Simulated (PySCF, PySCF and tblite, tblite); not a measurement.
# C5H10O2S: telling isomers apart by computed NMR

Can the signals of one isomer of C5H10O2S be assigned among several candidates?

Programs: PySCF 2.14.0 with density-fitted response routines of our own, and tblite 0.8.0. All values are computed, except where a source is named. Atoms count from 0 throughout.

## 1. The molecule as given

18 atoms, charge 0, multiplicity 1; geometry from: MMFF94s geometry. This is the first candidate.

Bonds of the start (Å): C2–C3 1.53, C2–H8 1.09, C2–H9 1.09, C3–C4 1.53, C3–H10 1.09, C3–H11 1.10, C4–C6 1.53, C4–H12 1.10, C4–O5 1.43, C6–C7 1.53, C6–H14 1.09, C6–H15 1.08, C7–H16 1.09, C7–H17 1.10, O0–S1 1.49, O5–H13 0.98, S1–C2 1.81, S1–C7 1.81.

## 2. GFN2-xTB relaxation, isomer A, conformer 1

The job: settings as JSON, then the geometry in Å.

```
{"job": {"xc": "GFN2-xTB", "basis": "xTB", "kind": "relax"}, "charge": 0, "multiplicity": 1}
O      2.278600     0.622200    -1.077000
S      2.016700     0.118000     0.302000
C      0.736200     1.140100     1.067600
C     -0.508500     1.242300     0.175900
C     -1.176600    -0.125300    -0.012300
O     -2.327300     0.038600    -0.851900
C     -0.243200    -1.153700    -0.653600
C      1.012600    -1.383600     0.185300
H      0.491400     0.724900     2.049300
H      1.151300     2.138400     1.219400
H     -0.261600     1.675500    -0.790600
H     -1.234500     1.919500     0.642200
H     -1.539200    -0.498500     0.955700
H     -2.018200     0.373100    -1.716300
H     -0.789800    -2.095000    -0.762000
H      0.017200    -0.846300    -1.657300
H      1.630700    -2.155100    -0.281100
H      0.755500    -1.728700     1.193100
```

The run is started by

```bash
$ OMP_NUM_THREADS=1 python ens_run.py task.json out
```

This one command runs the whole study; its stages follow in the order run.

The program printed:

```text
step      E/eV     max force
  0    -739.29077    1.894
  1    -739.37956    0.885
  2    -739.40012    0.269
  3    -739.40917    0.188
  4    -739.41556    0.263
  5    -739.42020    0.222
  6    -739.42324    0.124
  7    -739.42597    0.120
  8    -739.42916    0.178
  9    -739.43246    0.211
 10    -739.43542    0.151
 11    -739.43817    0.121
 12    -739.44084    0.105
 13    -739.44300    0.148
 14    -739.44445    0.126
 15    -739.44562    0.082
 16    -739.44705    0.104
 17    -739.44879    0.109
 18    -739.45024    0.122
 19    -739.45105    0.078
 20    -739.45156    0.052
 21    -739.45207    0.052
 22    -739.45255    0.059
 23    -739.45285    0.044
 24    -739.45301    0.036
 25    -739.45301    0.036
 26    -739.45307    0.031
 27    -739.45323    0.017
 28    -739.45327    0.016
 29    -739.45337    0.026
 30    -739.45343    0.028
 31    -739.45350    0.018
 32    -739.45356    0.019
 33    -739.45362    0.018
 34    -739.45367    0.023
 35    -739.45370    0.015
 36    -739.45372    0.013
 37    -739.45374    0.011
 38    -739.45376    0.016
 39    -739.45378    0.015
 40    -739.45379    0.008
 41    -739.45380    0.008
 42    -739.45381    0.009
 43    -739.45382    0.012
 44    -739.45383    0.009
 45    -739.45384    0.008
 46    -739.45385    0.008
 47    -739.45387    0.012
 48    -739.45388    0.014
 49    -739.45390    0.009
 50    -739.45391    0.008
 51    -739.45391    0.007
 52    -739.45392    0.009
 53    -739.45392    0.006
 54    -739.45393    0.004
```

Relaxing gained 0.163 eV and moved the atoms by 0.09 Å on average (rms).

GFN2-xTB relaxation, isomer A, conformer 2:

The job: settings as JSON, then the geometry in Å.

```
{"job": {"xc": "GFN2-xTB", "basis": "xTB", "kind": "relax"}, "charge": 0, "multiplicity": 1}
O      0.637700     1.546000     2.090400
S      0.611400     1.897400     0.622400
C      1.621800     0.654700    -0.249000
C      1.155400    -0.754300     0.022500
C     -0.272400    -1.021800    -0.437800
O     -0.602900    -2.375500    -0.151900
C     -1.280600    -0.085900     0.218800
C     -0.976600     1.379500    -0.050000
H      1.567900     0.881100    -1.321400
H      2.645800     0.789900     0.075000
H      1.233600    -0.990700     1.100600
H      1.828800    -1.470400    -0.466200
H     -0.326100    -0.902500    -1.524400
H     -1.524400    -2.524600    -0.391000
H     -2.290600    -0.319800    -0.142100
H     -1.312000    -0.283500     1.314600
H     -1.748500     2.010500     0.407400
H     -0.977200     1.576300    -1.129400
```

The program printed:

```text
step      E/eV     max force
  0    -739.20273    2.498
  1    -739.30907    1.011
  2    -739.32588    0.251
  3    -739.33308    0.186
  4    -739.33726    0.230
  5    -739.34160    0.251
  6    -739.34508    0.161
  7    -739.34838    0.144
  8    -739.35140    0.154
  9    -739.35421    0.179
 10    -739.35663    0.153
 11    -739.35888    0.113
 12    -739.36089    0.115
 13    -739.36244    0.099
 14    -739.36359    0.102
 15    -739.36459    0.084
 16    -739.36559    0.104
 17    -739.36648    0.076
 18    -739.36708    0.055
 19    -739.36746    0.050
 20    -739.36783    0.053
 21    -739.36828    0.058
 22    -739.36871    0.044
 23    -739.36905    0.041
 24    -739.36930    0.036
 25    -739.36930    0.036
 26    -739.36940    0.031
 27    -739.36958    0.019
 28    -739.36963    0.019
 29    -739.36975    0.023
 30    -739.36981    0.022
 31    -739.36988    0.022
 32    -739.36993    0.015
 33    -739.36996    0.014
 34    -739.37000    0.016
 35    -739.37003    0.021
 36    -739.37007    0.019
 37    -739.37011    0.013
 38    -739.37014    0.017
 39    -739.37017    0.014
 40    -739.37019    0.013
 41    -739.37021    0.014
 42    -739.37022    0.010
 43    -739.37023    0.009
 44    -739.37024    0.006
 45    -739.37024    0.005
 46    -739.37025    0.007
 47    -739.37025    0.009
 48    -739.37026    0.007
 49    -739.37027    0.006
 50    -739.37027    0.005
 51    -739.37027    0.007
 52    -739.37028    0.006
 53    -739.37028    0.003
```

The energy fell by 0.168 eV, and the atoms moved 0.07 Å (root mean square).

## 3. GFN2-xTB relaxation, isomer A, conformer 3

The job: settings as JSON, then the geometry in Å.

```
{"job": {"xc": "GFN2-xTB", "basis": "xTB", "kind": "relax"}, "charge": 0, "multiplicity": 1}
O      1.119500     0.481200     2.050000
S      1.365400     1.067300     0.679200
C      1.537300    -0.336500    -0.454900
C      0.443700    -1.372500    -0.225500
C     -0.961300    -0.792800    -0.024100
O     -1.326500    -0.772500     1.344800
C     -1.096200     0.613900    -0.621500
C     -0.221900     1.672900     0.060300
H      1.500000     0.052000    -1.480400
H      2.512600    -0.779600    -0.305100
H      0.707400    -1.994900     0.651600
H      0.437400    -2.056300    -1.081600
H     -1.687600    -1.452500    -0.511000
H     -0.555800    -0.432400     1.864300
H     -0.865500     0.583300    -1.687300
H     -2.144000     0.940600    -0.534100
H     -0.754200     2.111600     0.912600
H     -0.019000     2.473500    -0.649000
```

The program printed:

```text
step      E/eV     max force
  0    -739.25031    2.123
  1    -739.33468    0.751
  2    -739.34749    0.206
  3    -739.35387    0.140
  4    -739.35805    0.244
  5    -739.36265    0.271
  6    -739.36590    0.175
  7    -739.36827    0.095
  8    -739.36987    0.100
  9    -739.37110    0.098
 10    -739.37212    0.075
 11    -739.37314    0.074
 12    -739.37413    0.076
 13    -739.37496    0.063
 14    -739.37560    0.064
 15    -739.37618    0.057
 16    -739.37674    0.060
 17    -739.37718    0.039
 18    -739.37718    0.039
 19    -739.37734    0.030
 20    -739.37760    0.029
 21    -739.37772    0.032
 22    -739.37803    0.032
 23    -739.37819    0.024
 24    -739.37833    0.026
 25    -739.37845    0.027
 26    -739.37858    0.027
 27    -739.37870    0.023
 28    -739.37879    0.025
 29    -739.37889    0.029
 30    -739.37902    0.029
 31    -739.37915    0.025
 32    -739.37926    0.027
 33    -739.37935    0.023
 34    -739.37944    0.025
 35    -739.37953    0.022
 36    -739.37961    0.021
 37    -739.37966    0.017
 38    -739.37970    0.015
 39    -739.37974    0.012
 40    -739.37976    0.012
 41    -739.37978    0.012
 42    -739.37981    0.016
 43    -739.37985    0.016
 44    -739.37989    0.016
 45    -739.37993    0.014
 46    -739.37997    0.015
 47    -739.37999    0.012
 48    -739.38001    0.010
 49    -739.38003    0.011
 50    -739.38005    0.016
 51    -739.38007    0.014
 52    -739.38007    0.007
 53    -739.38008    0.006
 54    -739.38008    0.006
 55    -739.38009    0.008
 56    -739.38009    0.007
 57    -739.38010    0.004
 58    -739.38010    0.002
```

The energy fell by 0.130 eV, and the atoms moved 0.06 Å (root mean square).

GFN2-xTB relaxation, isomer A, conformer 4:

The job: settings as JSON, then the geometry in Å.

```
{"job": {"xc": "GFN2-xTB", "basis": "xTB", "kind": "relax"}, "charge": 0, "multiplicity": 1}
O     -3.201100    -0.025400     0.136500
S     -1.845800    -0.000500     0.739900
C     -0.854700    -1.317500    -0.044200
C      0.593700    -1.226800     0.377700
C      1.274700     0.059400    -0.052700
O      1.337100     0.098400    -1.485100
C      0.549400     1.319800     0.422800
C     -0.904100     1.365500    -0.004500
H     -1.290100    -2.274400     0.262900
H     -0.977000    -1.230600    -1.129000
H      1.123300    -2.090500    -0.051400
H      0.663200    -1.329900     1.478600
H      2.300400     0.082500     0.325300
H      1.951400    -0.607000    -1.776000
H      0.613300     1.385600     1.521800
H      1.049000     2.203100     0.030900
H     -1.015400     1.307600    -1.093500
H     -1.375900     2.287200     0.328400
```

The program printed:

```text
step      E/eV     max force
  0    -739.22878    1.344
  1    -739.28585    0.696
  2    -739.29611    0.240
  3    -739.30331    0.163
  4    -739.30713    0.209
  5    -739.31155    0.233
  6    -739.31485    0.144
  7    -739.31707    0.087
  8    -739.31824    0.081
  9    -739.31919    0.079
 10    -739.32024    0.076
 11    -739.32131    0.094
 12    -739.32225    0.070
 13    -739.32304    0.085
 14    -739.32374    0.079
 15    -739.32444    0.074
 16    -739.32513    0.075
 17    -739.32583    0.079
 18    -739.32658    0.081
 19    -739.32731    0.065
 20    -739.32790    0.050
 21    -739.32834    0.053
 22    -739.32871    0.055
 23    -739.32911    0.053
 24    -739.32953    0.061
 25    -739.32988    0.041
 26    -739.33008    0.024
 27    -739.33008    0.024
 28    -739.33015    0.019
 29    -739.33030    0.020
 30    -739.33034    0.020
 31    -739.33046    0.020
 32    -739.33052    0.020
 33    -739.33060    0.022
 34    -739.33068    0.020
 35    -739.33078    0.024
 36    -739.33086    0.023
 37    -739.33094    0.022
 38    -739.33100    0.023
 39    -739.33106    0.019
 40    -739.33112    0.017
 41    -739.33117    0.019
 42    -739.33122    0.018
 43    -739.33126    0.016
 44    -739.33130    0.018
 45    -739.33134    0.016
 46    -739.33138    0.019
 47    -739.33142    0.016
 48    -739.33146    0.012
 49    -739.33148    0.013
 50    -739.33151    0.015
 51    -739.33153    0.014
 52    -739.33156    0.012
 53    -739.33158    0.012
 54    -739.33160    0.012
 55    -739.33161    0.012
 56    -739.33162    0.007
 57    -739.33162    0.007
 58    -739.33163    0.007
 59    -739.33163    0.008
 60    -739.33164    0.005
 61    -739.33164    0.004
 62    -739.33164    0.004
```

Gain 0.103 eV; displacement 0.08 Å root mean square.

## 4. Shieldings, isomer A, conformer 1: PBE0/pcSseg-1

The job: settings as JSON, then the geometry in Å.

```
{"job": {"xc": "PBE0", "basis": "pcSseg-1", "kind": "nmr", "pop": true}, "charge": 0, "multiplicity": 1}
O      2.137346     0.616628    -1.092594
S      2.043115     0.126428     0.283890
C      0.711605     1.142219     1.084151
C     -0.483280     1.233578     0.159318
C     -1.177629    -0.121262    -0.024017
O     -2.360785     0.011114    -0.777213
C     -0.222373    -1.134225    -0.666382
C      0.991934    -1.400781     0.197210
H      0.477640     0.669892     2.035556
H      1.143022     2.126208     1.263525
H     -0.131155     1.590145    -0.814340
H     -1.208100     1.954821     0.544428
H     -1.513763    -0.498144     0.950129
H     -2.129517     0.342104    -1.653287
H     -0.765273    -2.063163    -0.856701
H      0.125427    -0.739349    -1.626660
H      1.617445    -2.179233    -0.237796
H      0.735583    -1.670662     1.219127
```

The program printed:

```text
coarse grid: 15432 points
cycle   1  E = -744.2802339418  dE =  1.386e+00  |g| = 1.038e+00  |ddm| = 3.913e+00
cycle   2  E = -743.5384775435  dE =  7.418e-01  |g| = 2.168e+00  |ddm| = 4.106e+00
cycle   3  E = -744.4597520323  dE = -9.213e-01  |g| = 3.434e-01  |ddm| = 3.502e+00
cycle   4  E = -744.4830738209  dE = -2.332e-02  |g| = 1.137e-01  |ddm| = 4.523e-01
cycle   5  E = -744.4854623924  dE = -2.389e-03  |g| = 1.981e-02  |ddm| = 1.175e-01
cycle   6  E = -744.4855376365  dE = -7.524e-05  |g| = 7.426e-03  |ddm| = 2.422e-02
cycle   7  E = -744.4855487534  dE = -1.112e-05  |g| = 1.820e-03  |ddm| = 7.714e-03
cycle   8  E = -744.4855495083  dE = -7.549e-07  |g| = 4.074e-04  |ddm| = 2.836e-03
final grid: 143928 points
cycle   9  E = -744.5582675590  dE = -4.895e-05  |g| = 1.254e-02  |ddm| = 3.719e-02
cycle  10  E = -744.5582074090  dE =  6.015e-05  |g| = 2.098e-02  |ddm| = 3.226e-02
cycle  11  E = -744.5583002722  dE = -9.286e-05  |g| = 2.783e-03  |ddm| = 2.312e-02
cycle  12  E = -744.5583017313  dE = -1.459e-06  |g| = 5.028e-04  |ddm| = 3.083e-03
cycle  13  E = -744.5583017776  dE = -4.624e-08  |g| = 1.446e-04  |ddm| = 5.738e-04
cycle  14  E = -744.5583017810  dE = -3.424e-09  |g| = 5.064e-05  |ddm| = 1.797e-04
cycle  15  E = -744.5583017815  dE = -5.355e-10  |g| = 7.248e-06  |ddm| = 6.204e-05
converged SCF energy = -744.5583017815

GIAO shielding tensors (ppm)
atom      isotropic    diamagn.    paramagn.     s11        s22        s33       span
  0 O      306.527     400.304     -93.777     91.004    322.036    506.541    415.537
  1 S      240.875    1051.869    -810.995     59.534    146.842    516.248    456.714
  2 C      133.197     254.307    -121.110    112.532    122.314    164.746     52.214
  3 C      158.667     249.245     -90.578    138.219    145.464    192.318     54.099
  4 C      112.822     243.708    -130.886     91.440     97.732    149.295     57.855
  5 O      257.885     388.782    -130.898    240.722    255.174    277.757     37.035
  6 C      158.675     249.249     -90.574    138.228    145.476    192.321     54.093
  7 C      133.215     254.301    -121.087    112.554    122.324    164.767     52.213
  8 H       29.792      31.588      -1.796     26.560     28.055     34.762      8.203
  9 H       28.940      29.928      -0.987     24.081     27.316     35.424     11.343
 10 H       29.230      31.542      -2.312     25.858     29.563     32.268      6.409
 11 H       29.729      30.340      -0.610     24.481     28.123     36.584     12.102
 12 H       28.383      30.999      -2.616     24.723     28.892     31.532      6.809
 13 H       31.319      32.518      -1.199     23.301     29.321     41.335     18.034
 14 H       29.730      30.340      -0.610     24.482     28.122     36.585     12.103
 15 H       29.231      31.544      -2.312     25.860     29.565     32.270      6.410
 16 H       28.941      29.928      -0.987     24.080     27.317     35.426     11.345
 17 H       29.795      31.590      -1.795     26.561     28.057     34.765      8.204
```

Run time: 54 s. Hardware: 1 thread of Arm Neoverse N1, shared host; peak memory 0.88 GiB.

In short: HOMO -6.75 eV, LUMO 1.05 eV; dipole 2.36 D.

## 5. Shieldings, isomer A, conformer 2: PBE0/pcSseg-1

The job: settings as JSON, then the geometry in Å.

```
{"job": {"xc": "PBE0", "basis": "pcSseg-1", "kind": "nmr", "pop": false}, "charge": 0, "multiplicity": 1}
O      0.586931     1.401989     2.058458
S      0.623091     1.887345     0.679613
C      1.613792     0.642033    -0.275225
C      1.140588    -0.758152     0.045850
C     -0.280078    -1.015929    -0.456322
O     -0.567915    -2.372313    -0.196546
C     -1.274404    -0.080939     0.239615
C     -0.993027     1.372727    -0.076910
H      1.508336     0.895836    -1.328202
H      2.650137     0.781071     0.028989
H      1.154328    -0.896077     1.129617
H      1.806491    -1.501864    -0.395593
H     -0.319458    -0.834529    -1.547384
H     -1.496317    -2.542668    -0.388515
H     -2.295252    -0.336876    -0.062748
H     -1.193812    -0.222835     1.320916
H     -1.752279     2.021390     0.358114
H     -0.919911     1.566110    -1.145386
```

The program printed:

```text
coarse grid: 15432 points
cycle   1  E = -744.2729549226  dE =  1.395e+00  |g| = 1.048e+00  |ddm| = 3.915e+00
cycle   2  E = -743.4719241903  dE =  8.010e-01  |g| = 2.233e+00  |ddm| = 4.368e+00
cycle   3  E = -744.4576199692  dE = -9.857e-01  |g| = 3.442e-01  |ddm| = 3.729e+00
cycle   4  E = -744.4807006767  dE = -2.308e-02  |g| = 1.210e-01  |ddm| = 4.613e-01
cycle   5  E = -744.4834208973  dE = -2.720e-03  |g| = 1.908e-02  |ddm| = 1.232e-01
cycle   6  E = -744.4834919502  dE = -7.105e-05  |g| = 7.265e-03  |ddm| = 2.446e-02
cycle   7  E = -744.4835025172  dE = -1.057e-05  |g| = 1.801e-03  |ddm| = 7.745e-03
cycle   8  E = -744.4835032690  dE = -7.518e-07  |g| = 3.680e-04  |ddm| = 2.885e-03
final grid: 143928 points
cycle   9  E = -744.5568029292  dE = -5.953e-05  |g| = 1.229e-02  |ddm| = 4.249e-02
cycle  10  E = -744.5567498391  dE =  5.309e-05  |g| = 2.006e-02  |ddm| = 3.143e-02
cycle  11  E = -744.5568342040  dE = -8.436e-05  |g| = 2.801e-03  |ddm| = 2.229e-02
cycle  12  E = -744.5568356885  dE = -1.484e-06  |g| = 5.511e-04  |ddm| = 3.321e-03
cycle  13  E = -744.5568357445  dE = -5.597e-08  |g| = 1.393e-04  |ddm| = 6.367e-04
cycle  14  E = -744.5568357476  dE = -3.153e-09  |g| = 5.596e-05  |ddm| = 1.865e-04
cycle  15  E = -744.5568357483  dE = -6.460e-10  |g| = 7.904e-06  |ddm| = 6.472e-05
converged SCF energy = -744.5568357483

GIAO shielding tensors (ppm)
atom      isotropic    diamagn.    paramagn.     s11        s22        s33       span
  0 O      303.782     399.737     -95.955     87.770    315.822    507.752    419.982
  1 S      236.044    1051.551    -815.508     52.382    140.289    515.460    463.078
  2 C      133.628     254.174    -120.546    112.412    122.845    165.626     53.214
  3 C      161.442     247.393     -85.952    145.073    148.847    190.405     45.332
  4 C      111.698     243.548    -131.850     90.833     96.815    147.446     56.613
  5 O      262.505     386.551    -124.046    208.548    267.132    311.835    103.287
  6 C      157.604     249.586     -91.982    136.550    146.911    189.350     52.800
  7 C      134.278     254.222    -119.945    113.201    123.332    166.300     53.099
  8 H       29.848      31.388      -1.540     26.597     28.092     34.855      8.258
  9 H       28.914      29.661      -0.747     24.168     27.302     35.271     11.103
 10 H       28.938      30.432      -1.494     25.518     28.740     32.556      7.038
 11 H       29.695      29.755      -0.060     24.150     28.209     36.726     12.577
 12 H       28.062      31.444      -3.382     23.946     28.988     31.251      7.305
 13 H       31.100      31.517      -0.417     22.404     27.920     42.975     20.572
 14 H       30.274      31.370      -1.097     24.942     28.945     36.934     11.992
 15 H       28.831      31.021      -2.190     25.312     29.109     32.071      6.759
 16 H       28.995      29.957      -0.962     24.213     27.418     35.354     11.141
 17 H       29.860      31.648      -1.788     26.639     28.173     34.767      8.128
```

Run time: 49 s. Hardware: 1 thread of Arm Neoverse N1, shared host; peak memory 0.9 GiB.

This run: HOMO -6.67 eV, LUMO 0.92 eV; dipole 4.17 D.

(Continued in part 2 of 4.)
